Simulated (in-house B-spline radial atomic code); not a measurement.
# Ds²⁺: binding energies from hole states

Wanted: ΔSCF binding energies of Ds²⁺.

The numbers are computed with in-house B-spline radial atomic code version 1 (Dirac-Coulomb PBE, spherical fractional occupations, Fermi nucleus, basis-set limit), except any that are marked as measured or tabulated.

## Step 1: The atom as given

| Item | Value |
| --- | --- |
| element | darmstadtium (Z = 110) |
| charge | +2 |
| electrons | 108 |
| configuration | [Rn] 5f14 6d6 7s2 |
| Hamiltonian | Dirac-Coulomb |
| nucleus | Fermi, rms radius 6.052 fm |

Outer shells as boxes (Hund's rule):

[Rn] 5f14 6d6 7s2
```
[Rn] core
5f [↑↓][↑↓][↑↓][↑↓][↑↓][↑↓][↑↓]
6d [↑↓][↑ ][↑ ][↑ ][↑ ]
7s [↑↓]
```

The boxes only draw the filling; these runs are spin-restricted and spherical.

The configuration is taken from the isoelectronic series, and need not be the lowest at this charge.

## Step 2: Reference run without a hole

The run's settings:

```ini
Z = 110
electrons = 108.0
configuration = [Rn] 5f14 6d6 7s2
hamiltonian = dirac
method = pbe,pbe
spin_polarised = False
nucleus = fermi
rms_radius = 6.0522139476378785
mass_number = 282
atomic_mass = 282.166174
speed_of_light = 137.035999084
```

The program writes no log. Results of the run, from its result record (rounded, main fields):

```text
{
  "status": "converged",
  "scf [iteration, energy, orbital gradient]": [
    [1, -45052.9604608, 3.48],
    [2, -45059.7699513, 0.387],
    [3, -45060.679319, 0.129],
    [4, -45060.7547464, 0.052],
    [5, -45060.7600872, 0.0123],
    [6, -45060.7612773, 0.00262],
    [7, -45060.7613553, 0.000348],
    [8, -45060.7613573, 9.82e-05],
    [9, -45060.7613576, 7.3e-06],
    [10, -45060.7613576, 1.02e-07]
  ],
  "energy [hartree]": {"total": -45060.7613576, "kinetic": 63027.3884302, "nuclear": -123505.290403, "coulomb": 16093.8558639, "xc": -676.715248972},
  "breit [hartree]": {"gaunt": 82.6876, "retardation": -8.417234, "frequency_dependence": -2.330742},
  "qed [hartree]": {"self_energy": 78.81415, "uehling": -27.16646, "wichmann_kroll": 1.697601},
  "recoil [hartree]": 0.04318912,
  "total_with_corrections [hartree]": -44935.4332537,
  "orbitals [hartree, bohr; first row names the columns]": [
    ["name", "occ", "eps", "<r>", "<r^2>", "<1/r>", "r_max", "density_at_nucleus", "small_component", "breit_shift", "self_energy", "hyperfine_A/g_I (MHz)"],
    ["1s1/2", 2.0, -6696.2982, 0.010171, 0.00015036, 177.53, 0.0055445, 9120800.0, 0.19646, 36.087, 28.224, 1238600000.0],
    ["2s1/2", 2.0, -1348.8308, 0.041718, 0.0021412, 47.254, 0.035881, 1909500.0, 0.048273, 5.3924, 5.4193, 236720000.0],
    ["2p1/2", 2.0, -1313.6426, 0.032528, 0.0013883, 47.807, 0.023678, 382530.0, 0.048897, 8.6606, 1.4011, 92133000.0],
    ["2p3/2", 4.0, -954.07489, 0.04556, 0.0025368, 28.134, 0.035331, "-", 0.037387, 4.6463, 0.66481, 2955900.0],
    ["3s1/2", 2.0, -359.86644, 0.11028, 0.014109, 16.635, 0.10304, 471520.0, 0.016937, 1.3609, 1.2744, 57596000.0],
    ["3p1/2", 2.0, -342.59027, 0.10208, 0.012339, 16.673, 0.093837, 106420.0, 0.01702, 2.0313, 0.38083, 23586000.0],
    ["3p3/2", 4.0, -256.04554, 0.12529, 0.018309, 11.436, 0.11645, "-", 0.013598, 1.1297, 0.20259, 760170.0],
    ["3d3/2", 4.0, -228.7873, 0.10688, 0.013425, 11.337, 0.088166, "-", 0.013501, 1.0336, 0.0073339, 406010.0],
    ["3d5/2", 6.0, -213.65194, 0.11326, 0.014946, 10.528, 0.093749, "-", 0.012772, 0.79712, 0.035398, 142520.0],
    ["4s1/2", 2.0, -102.06803, 0.23682, 0.063561, 7.0867, 0.22823, 137060.0, 0.0065614, 0.41368, 0.36736, 16681000.0],
    ["4p1/2", 2.0, -93.640041, 0.23237, 0.061743, 7.0114, 0.22248, 31158.0, 0.0064883, 0.587, 0.10724, 6777600.0],
    ["4p3/2", 4.0, -69.177584, 0.275, 0.085983, 5.2304, 0.26402, "-", 0.0051726, 0.31488, 0.057196, 218190.0],
    ["4d3/2", 4.0, -56.000475, 0.26663, 0.081906, 5.062, 0.25005, "-", 0.004942, 0.26721, 0.0034452, 110140.0],
    ["4d5/2", 6.0, -51.970834, 0.2781, 0.088872, 4.7736, 0.26085, "-", 0.0046661, 0.20379, 0.010484, 38442.0],
    ["5s1/2", 2.0, -26.406562, 0.47071, 0.24808, 3.2642, 0.45609, 40614.0, 0.0024491, 0.12694, 0.1086, 4937400.0],
    ["5p1/2", 2.0, -22.679984, 0.47911, 0.25818, 3.1623, 0.4608, 8948.1, 0.0023439, 0.16959, 0.030486, 1936300.0],
    ["5p3/2", 4.0, -15.796447, 0.56402, 0.35715, 2.4712, 0.53971, "-", 0.0018122, 0.08685, 0.015879, 60843.0],
    ["4f5/2", 6.0, -34.656266, 0.25767, 0.076696, 4.5569, 0.21389, "-", 0.0043132, 0.15033, -0.0019827, 21032.0],
    ["4f7/2", 8.0, -33.480254, 0.26304, 0.07977, 4.4493, 0.21846, "-", 0.0041986, 0.12069, 0.0016766, 10946.0],
    ["5d3/2", 4.0, -10.353706, 0.59962, 0.40761, 2.2647, 0.55976, "-", 0.0015726, 0.064943, 0.00094016, 27297.0],
    ["5d5/2", 6.0, -9.3685681, 0.62567, 0.4436, 2.1456, 0.58241, "-", 0.001464, 0.048613, 0.0026161, 9389.5],
    ["6s1/2", 2.0, -5.1917853, 0.976, 1.0616, 1.431, 0.91387, 9576.4, 0.00069955, 0.030432, 0.025589, 1163800.0],
    ["6p1/2", 2.0, -3.891797, 1.0471, 1.2271, 1.318, 0.96333, 1892.2, 0.00060704, 0.035862, 0.006429, 408930.0],
    ["6p3/2", 4.0, -2.5278974, 1.2807, 1.8371, 1.0226, 1.1594, "-", 0.00040947, 0.016, 0.002929, 11239.0],
    ["5f5/2", 6.0, -3.0228795, 0.74336, 0.6451, 1.753, 0.63473, "-", 0.0010264, 0.024792, -0.00033477, 3640.5],
    ["5f7/2", 8.0, -2.8255965, 0.76164, 0.6777, 1.7069, 0.64772, "-", 0.00098402, 0.019142, 0.00029093, 1862.5],
    ["6d3/2", 2.4, -1.0663831, 1.6697, 3.1867, 0.77112, 1.406, "-", 0.00023507, 0.0073517, 0.00010867, 3140.9],
    ["6d5/2", 3.6, -0.95710902, 1.7766, 3.6118, 0.72023, 1.4874, "-", 0.0002066, 0.0051498, 0.00028359, 1017.2],
    ["7s1/2", 2.0, -0.97756607, 2.3284, 6.0477, 0.55172, 2.0876, 1447.0, 0.00012461, 0.0045839, 0.003866, 175840.0]
  ],
  "sum_r [bohr^k]": {"-1": 1123.519, "1": 55.89858, "2": 63.53806},
  "density_at_nucleus [bohr^-3]": 24442860.0
}
```

Wall time 2 s (1 thread, shared host).

## Step 3: The 1s hole

Changes to the settings of step 2:

```diff
@@ -1,4 +1,4 @@
 Z = 110
-electrons = 108.0
-configuration = [Rn] 5f14 6d6 7s2
+electrons = 107.0
+configuration = 1s1 2s2 2p6 3s2 3p6 3d10 4s2 4p6 4d10 4f14 5s2 5p6 5d10 5f14 6s2 6p6 6d6 7s2
 hamiltonian = dirac
```

From the record:

```text
{
  "status": "converged",
  "scf [iteration, energy, orbital gradient]": [
    [1, -38319.7748874, 2.05],
    [2, -38321.8818625, 0.296],
    [3, -38324.7400995, 0.0642],
    [4, -38324.802281, 0.0186],
    [5, -38324.8069866, 0.00588],
    [6, -38324.8081323, 0.00138],
    [7, -38324.8081656, 0.000812],
    [8, -38324.8081825, 2.58e-05],
    [9, -38324.8081826, 4.35e-06],
    [10, -38324.8081826, 6.68e-08]
  ],
  "energy [hartree]": {"total": -38324.8081826, "kinetic": 52079.8542963, "nuclear": -105296.124638, "coulomb": 15509.7327376, "xc": -618.270578635},
  "breit [hartree]": {"gaunt": 50.92905, "retardation": -5.856816, "frequency_dependence": -1.288601},
  "qed [hartree]": {"self_energy": 51.28156, "uehling": -17.23745, "wichmann_kroll": 1.075719},
  "recoil [hartree]": 0.04080839,
  "total_with_corrections [hartree]": -38245.8639022,
  "orbitals [hartree, bohr; first row names the columns]": [
    ["name", "occ", "eps", "<r>"],
    ["1s1/2", 1.0, -6775.3449, 0.010125],
    ["2s1/2", 2.0, -1374.5984, 0.041352],
    ["2p1/2", 2.0, -1346.5286, 0.03208],
    ["2p3/2", 4.0, -974.88288, 0.045108],
    ["3s1/2", 2.0, -368.48823, 0.1092],
    ["3p1/2", 2.0, -352.60799, 0.10073],
    ["3p3/2", 4.0, -263.04937, 0.12391],
    ["3d3/2", 4.0, -235.60156, 0.10558],
    ["3d5/2", 6.0, -219.80895, 0.11201],
    ["4s1/2", 2.0, -105.41132, 0.2342],
    ["4p1/2", 2.0, -97.301551, 0.22913],
    ["4p3/2", 4.0, -71.89997, 0.27157],
    ["4d3/2", 4.0, -58.551174, 0.26292],
    ["4d5/2", 6.0, -54.324204, 0.27443],
    ["4f5/2", 6.0, -36.708316, 0.25384],
    ["4f7/2", 8.0, -35.468998, 0.25922],
    ["5s1/2", 2.0, -27.861714, 0.46446],
    ["5p1/2", 2.0, -24.18846, 0.47126],
    ["5p3/2", 4.0, -16.986689, 0.55525],
    ["5d3/2", 4.0, -11.426355, 0.58844],
    ["5d5/2", 6.0, -10.380039, 0.61423],
    ["5f5/2", 6.0, -3.841193, 0.7206],
    ["5f7/2", 8.0, -3.6259062, 0.7379],
    ["6s1/2", 2.0, -5.9325022, 0.95614],
    ["6p1/2", 2.0, -4.6144977, 1.0193],
    ["6p3/2", 4.0, -3.1394319, 1.2409],
    ["6d3/2", 2.4, -1.5789664, 1.5649],
    ["6d5/2", 3.6, -1.4481075, 1.6555],
    ["7s1/2", 2.0, -1.3899031, 2.1821]
  ],
  "sum_r [bohr^k]": {"-1": 957.7114, "1": 54.00771, "2": 57.65121},
  "energy_minus_base [hartree]": 6735.95318,
  "energy_minus_base_with_corrections [hartree]": 6689.56935
}
```

It took 1.6 s on 1 thread, shared host.

energy_minus_base is the energy less that of the reference run.

## Step 4: The 2s hole

The run's settings:

```ini
Z = 110
electrons = 107.0
configuration = 1s2 2s1 2p6 3s2 3p6 3d10 4s2 4p6 4d10 4f14 5s2 5p6 5d10 5f14 6s2 6p6 6d6 7s2
hamiltonian = dirac
method = pbe,pbe
spin_polarised = False
nucleus = fermi
rms_radius = 6.0522139476378785
mass_number = 282
atomic_mass = 282.166174
speed_of_light = 137.035999084
```

From the record:

```text
{
  "status": "converged",
  "scf [iteration, energy, orbital gradient]": [
    [1, -43698.0356225, 2.76],
    [2, -43701.358053, 0.29],
    [3, -43704.0574392, 0.118],
    [4, -43704.1239212, 0.0465],
    [5, -43704.1290776, 0.00766],
    [6, -43704.1302347, 0.00196],
    [7, -43704.1303102, 0.000933],
    [8, -43704.130334, 1.18e-05],
    [9, -43704.130334, 4.63e-06],
    [10, -43704.130334, 7.75e-08]
  ],
  "energy [hartree]": {"total": -43704.130334, "kinetic": 60405.5354418, "nuclear": -119141.70423, "coulomb": 15688.1831082, "xc": -656.144653933},
  "breit [hartree]": {"gaunt": 77.72395, "retardation": -7.889677, "frequency_dependence": -2.420268},
  "qed [hartree]": {"self_energy": 73.63225, "uehling": -25.30009, "wichmann_kroll": 1.59025},
  "recoil [hartree]": 0.04124034,
  "total_with_corrections [hartree]": -43586.7526775,
  "orbitals [hartree, bohr; first row names the columns]": [
    ["name", "occ", "eps", "<r>"],
    ["1s1/2", 2.0, -6722.1014, 0.010164],
    ["2s1/2", 1.0, -1364.4475, 0.041589],
    ["2p1/2", 2.0, -1331.4761, 0.032397],
    ["2p3/2", 4.0, -968.64654, 0.045358],
    ["3s1/2", 2.0, -366.50023, 0.10961],
    ["3p1/2", 2.0, -349.95382, 0.10128],
    ["3p3/2", 4.0, -261.85091, 0.12432],
    ["3d3/2", 4.0, -235.44199, 0.10574],
    ["3d5/2", 6.0, -219.79472, 0.11211],
    ["4s1/2", 2.0, -104.88193, 0.23492],
    ["4p1/2", 2.0, -96.611806, 0.23012],
    ["4p3/2", 4.0, -71.593534, 0.27227],
    ["4d3/2", 4.0, -58.514747, 0.26314],
    ["4d5/2", 6.0, -54.330377, 0.27454],
    ["4f5/2", 6.0, -36.802737, 0.25363],
    ["4f7/2", 8.0, -35.560855, 0.25901],
    ["5s1/2", 2.0, -27.714461, 0.46575],
    ["5p1/2", 2.0, -24.002248, 0.47311],
    ["5p3/2", 4.0, -16.908604, 0.55659],
    ["5d3/2", 4.0, -11.423097, 0.58877],
    ["5d5/2", 6.0, -10.387373, 0.61431],
    ["5f5/2", 6.0, -3.8641407, 0.71942],
    ["5f7/2", 8.0, -3.6480752, 0.73665],
    ["6s1/2", 2.0, -5.9014384, 0.95898],
    ["6p1/2", 2.0, -4.578367, 1.0237],
    ["6p3/2", 4.0, -3.1276254, 1.244],
    ["6d3/2", 2.4, -1.5808898, 1.5646],
    ["6d5/2", 3.6, -1.4510895, 1.6541],
    ["7s1/2", 2.0, -1.3851203, 2.1879]
  ],
  "sum_r [bohr^k]": {"-1": 1083.795, "1": 54.01739, "2": 57.73906},
  "energy_minus_base [hartree]": 1356.63102,
  "energy_minus_base_with_corrections [hartree]": 1348.68058
}
```

Run time: 1.6 s. Hardware: 1 thread, shared host.

## Step 5: The 2p1/2 hole

In configurations, a minus sign after the shell means j = l − 1/2 and a plus sign j = l + 1/2; the count of electrons follows.

The run's settings:

```ini
Z = 110
electrons = 107.0
configuration = 1s2 2s2 2p-1 2p+4 3s2 3p6 3d10 4s2 4p6 4d10 4f14 5s2 5p6 5d10 5f14 6s2 6p6 6d6 7s2
hamiltonian = dirac
method = pbe,pbe
spin_polarised = False
nucleus = fermi
rms_radius = 6.0522139476378785
mass_number = 282
atomic_mass = 282.166174
speed_of_light = 137.035999084
```

From the record:

```text
{
  "status": "converged",
  "scf [iteration, energy, orbital gradient]": [
    [1, -43730.7836081, 2.68],
    [2, -43733.6136421, 0.292],
    [3, -43736.3574316, 0.105],
    [4, -43736.42244, 0.0407],
    [5, -43736.4274294, 0.0072],
    [6, -43736.4285807, 0.00182],
    [7, -43736.4286428, 0.000929],
    [8, -43736.4286659, 1.56e-05],
    [9, -43736.4286659, 4.86e-06],
    [10, -43736.4286659, 7.3e-08]
  ],
  "energy [hartree]": {"total": -43736.4286659, "kinetic": 60413.9544517, "nuclear": -119147.949175, "coulomb": 15651.5629562, "xc": -653.996898748},
  "breit [hartree]": {"gaunt": 74.57562, "retardation": -7.70424, "frequency_dependence": -2.418653},
  "qed [hartree]": {"self_energy": 77.72412, "uehling": -26.71184, "wichmann_kroll": 1.661704},
  "recoil [hartree]": 0.04695747,
  "total_with_corrections [hartree]": -43619.2549932,
  "orbitals [hartree, bohr; first row names the columns]": [
    ["name", "occ", "eps", "<r>"],
    ["1s1/2", 2.0, -6729.1953, 0.010163],
    ["2s1/2", 2.0, -1366.6844, 0.041543],
    ["2p1/2", 1.0, -1335.0575, 0.032336],
    ["2p3/2", 4.0, -970.66314, 0.045287],
    ["3s1/2", 2.0, -366.86554, 0.10953],
    ["3p1/2", 2.0, -350.4836, 0.10117],
    ["3p3/2", 4.0, -262.19341, 0.12421],
    ["3d3/2", 4.0, -235.55985, 0.10567],
    ["3d5/2", 6.0, -219.8547, 0.11205],
    ["4s1/2", 2.0, -104.97343, 0.23479],
    ["4p1/2", 2.0, -96.743646, 0.22993],
    ["4p3/2", 4.0, -71.678802, 0.27208],
    ["4d3/2", 4.0, -58.545017, 0.26303],
    ["4d5/2", 6.0, -54.344608, 0.27446],
    ["4f5/2", 6.0, -36.775995, 0.25369],
    ["4f7/2", 8.0, -35.534616, 0.25906],
    ["5s1/2", 2.0, -27.738734, 0.46552],
    ["5p1/2", 2.0, -24.036802, 0.47275],
    ["5p3/2", 4.0, -16.930189, 0.55622],
    ["5d3/2", 4.0, -11.42907, 0.58856],
    ["5d5/2", 6.0, -10.389347, 0.61418],
    ["5f5/2", 6.0, -3.8577433, 0.71975],
    ["5f7/2", 8.0, -3.6418481, 0.737],
    ["6s1/2", 2.0, -5.9060914, 0.9585],
    ["6p1/2", 2.0, -4.5846975, 1.0229],
    ["6p3/2", 4.0, -3.1308825, 1.2431],
    ["6d3/2", 2.4, -1.5809959, 1.5643],
    ["6d5/2", 3.6, -1.4507415, 1.6541],
    ["7s1/2", 2.0, -1.3857577, 2.1871]
  ],
  "sum_r [bohr^k]": {"-1": 1083.899, "1": 54.01513, "2": 57.71595},
  "energy_minus_base [hartree]": 1324.33269,
  "energy_minus_base_with_corrections [hartree]": 1316.17826
}
```

Wall time 1.6 s (1 thread, shared host).

## Step 6: The 2p3/2 hole

The run's settings:

```ini
Z = 110
electrons = 107.0
configuration = 1s2 2s2 2p-2 2p+3 3s2 3p6 3d10 4s2 4p6 4d10 4f14 5s2 5p6 5d10 5f14 6s2 6p6 6d6 7s2
hamiltonian = dirac
method = pbe,pbe
spin_polarised = False
nucleus = fermi
rms_radius = 6.0522139476378785
mass_number = 282
atomic_mass = 282.166174
speed_of_light = 137.035999084
```

From the record:

```text
{
  "status": "converged",
  "scf [iteration, energy, orbital gradient]": [
    [1, -44093.5034922, 2.91],
    [2, -44096.9458082, 0.29],
    [3, -44099.627149, 0.111],
    [4, -44099.6940694, 0.0414],
    [5, -44099.6992663, 0.00759],
    [6, -44099.7004319, 0.00195],
    [7, -44099.700506, 0.000924],
    [8, -44099.7005294, 1.1e-05],
    [9, -44099.7005294, 4.46e-06],
    [10, -44099.7005294, 7.9e-08]
  ],
  "energy [hartree]": {"total": -44099.7005294, "kinetic": 62047.772153, "nuclear": -121193.934447, "coulomb": 15707.8503663, "xc": -661.388601651},
  "breit [hartree]": {"gaunt": 78.1931, "retardation": -7.675236, "frequency_dependence": -1.831867},
  "qed [hartree]": {"self_energy": 78.34759, "uehling": -27.21514, "wichmann_kroll": 1.699707},
  "recoil [hartree]": 0.04423632,
  "total_with_corrections [hartree]": -43978.1381399,
  "orbitals [hartree, bohr; first row names the columns]": [
    ["name", "occ", "eps", "<r>"],
    ["1s1/2", 2.0, -6717.0752, 0.010169],
    ["2s1/2", 2.0, -1363.406, 0.041609],
    ["2p1/2", 2.0, -1330.2182, 0.032421],
    ["2p3/2", 3.0, -968.06721, 0.045376],
    ["3s1/2", 2.0, -366.29665, 0.10965],
    ["3p1/2", 2.0, -349.7061, 0.10134],
    ["3p3/2", 4.0, -261.75479, 0.12435],
    ["3d3/2", 4.0, -235.37639, 0.10577],
    ["3d5/2", 6.0, -219.74911, 0.11213],
    ["4s1/2", 2.0, -104.82887, 0.235],
    ["4p1/2", 2.0, -96.548957, 0.23021],
    ["4p3/2", 4.0, -71.570165, 0.27233],
    ["4d3/2", 4.0, -58.50201, 0.26319],
    ["4d5/2", 6.0, -54.321957, 0.27457],
    ["4f5/2", 6.0, -36.813162, 0.25362],
    ["4f7/2", 8.0, -35.571293, 0.25899],
    ["5s1/2", 2.0, -27.69998, 0.46588],
    ["5p1/2", 2.0, -23.985649, 0.47328],
    ["5p3/2", 4.0, -16.902999, 0.5567],
    ["5d3/2", 4.0, -11.420877, 0.58885],
    ["5d5/2", 6.0, -10.386169, 0.61438],
    ["5f5/2", 6.0, -3.8666752, 0.7193],
    ["5f7/2", 8.0, -3.650585, 0.73652],
    ["6s1/2", 2.0, -5.8984691, 0.95926],
    ["6p1/2", 2.0, -4.5752694, 1.0241],
    ["6p3/2", 4.0, -3.1269302, 1.2442],
    ["6d3/2", 2.4, -1.5809023, 1.5647],
    ["6d5/2", 3.6, -1.4512084, 1.6542],
    ["7s1/2", 2.0, -1.3846958, 2.1885]
  ],
  "sum_r [bohr^k]": {"-1": 1102.509, "1": 54.01884, "2": 57.75026},
  "energy_minus_base [hartree]": 961.060828,
  "energy_minus_base_with_corrections [hartree]": 957.295114
}
```

It took 1.6 s on 1 thread, shared host.

## Step 7: The 3s hole

The run's settings:

```ini
Z = 110
electrons = 107.0
configuration = 1s2 2s2 2p6 3s1 3p6 3d10 4s2 4p6 4d10 4f14 5s2 5p6 5d10 5f14 6s2 6p6 6d6 7s2
hamiltonian = dirac
method = pbe,pbe
spin_polarised = False
nucleus = fermi
rms_radius = 6.0522139476378785
mass_number = 282
atomic_mass = 282.166174
speed_of_light = 137.035999084
```

From the record:

```text
{
  "status": "converged",
  "scf [iteration, energy, orbital gradient]": [
    [1, -44690.6700494, 3.36],
    [2, -44696.0963245, 0.278],
    [3, -44698.4879111, 0.159],
    [4, -44698.5653372, 0.0529],
    [5, -44698.5716001, 0.0134],
    [6, -44698.5729122, 0.00204],
    [7, -44698.5730007, 0.000804],
    [8, -44698.5730197, 1.19e-05],
    [9, -44698.5730197, 7.87e-07]
  ],
  "energy [hartree]": {"total": -44698.5730197, "kinetic": 62339.4933225, "nuclear": -122200.0969, "coulomb": 15830.2648388, "xc": -668.234281368},
  "breit [hartree]": {"gaunt": 81.59141, "retardation": -8.289115, "frequency_dependence": -2.354403},
  "qed [hartree]": {"self_energy": 77.622, "uehling": -26.71885, "wichmann_kroll": 1.672267},
  "recoil [hartree]": 0.0425664,
  "total_with_corrections [hartree]": -44575.0071437,
  "orbitals [hartree, bohr; first row names the columns]": [
    ["name", "occ", "eps", "<r>"],
    ["1s1/2", 2.0, -6704.9153, 0.010169],
    ["2s1/2", 2.0, -1355.4581, 0.041697],
    ["2p1/2", 2.0, -1320.6304, 0.032506],
    ["2p3/2", 4.0, -960.4986, 0.045526],
    ["3s1/2", 1.0, -364.52376, 0.11002],
    ["3p1/2", 2.0, -347.48122, 0.1018],
    ["3p3/2", 4.0, -260.32331, 0.12485],
    ["3d3/2", 4.0, -233.50459, 0.10643],
    ["3d5/2", 6.0, -218.20897, 0.11276],
    ["4s1/2", 2.0, -104.50928, 0.23552],
    ["4p1/2", 2.0, -96.15151, 0.23088],
    ["4p3/2", 4.0, -71.294155, 0.27305],
    ["4d3/2", 4.0, -58.203829, 0.26411],
    ["4d5/2", 6.0, -54.079604, 0.27544],
    ["4f5/2", 6.0, -36.898278, 0.25381],
    ["4f7/2", 8.0, -35.667248, 0.25912],
    ["5s1/2", 2.0, -27.630708, 0.46668],
    ["5p1/2", 2.0, -23.89854, 0.47437],
    ["5p3/2", 4.0, -16.844322, 0.55792],
    ["5d3/2", 4.0, -11.365485, 0.59058],
    ["5d5/2", 6.0, -10.343659, 0.61598],
    ["5f5/2", 6.0, -3.8908697, 0.71857],
    ["5f7/2", 8.0, -3.6763936, 0.73553],
    ["6s1/2", 2.0, -5.8884133, 0.9607],
    ["6p1/2", 2.0, -4.5627027, 1.0263],
    ["6p3/2", 4.0, -3.1202257, 1.2466],
    ["6d3/2", 2.4, -1.5773537, 1.5685],
    ["6d5/2", 3.6, -1.4491726, 1.6573],
    ["7s1/2", 2.0, -1.3839636, 2.1902]
  ],
  "sum_r [bohr^k]": {"-1": 1111.64, "1": 54.03506, "2": 57.89142},
  "energy_minus_base [hartree]": 362.188338,
  "energy_minus_base_with_corrections [hartree]": 360.42611
}
```

Wall time 1.6 s (1 thread, shared host).

(Part 1 of 2 ends here.)
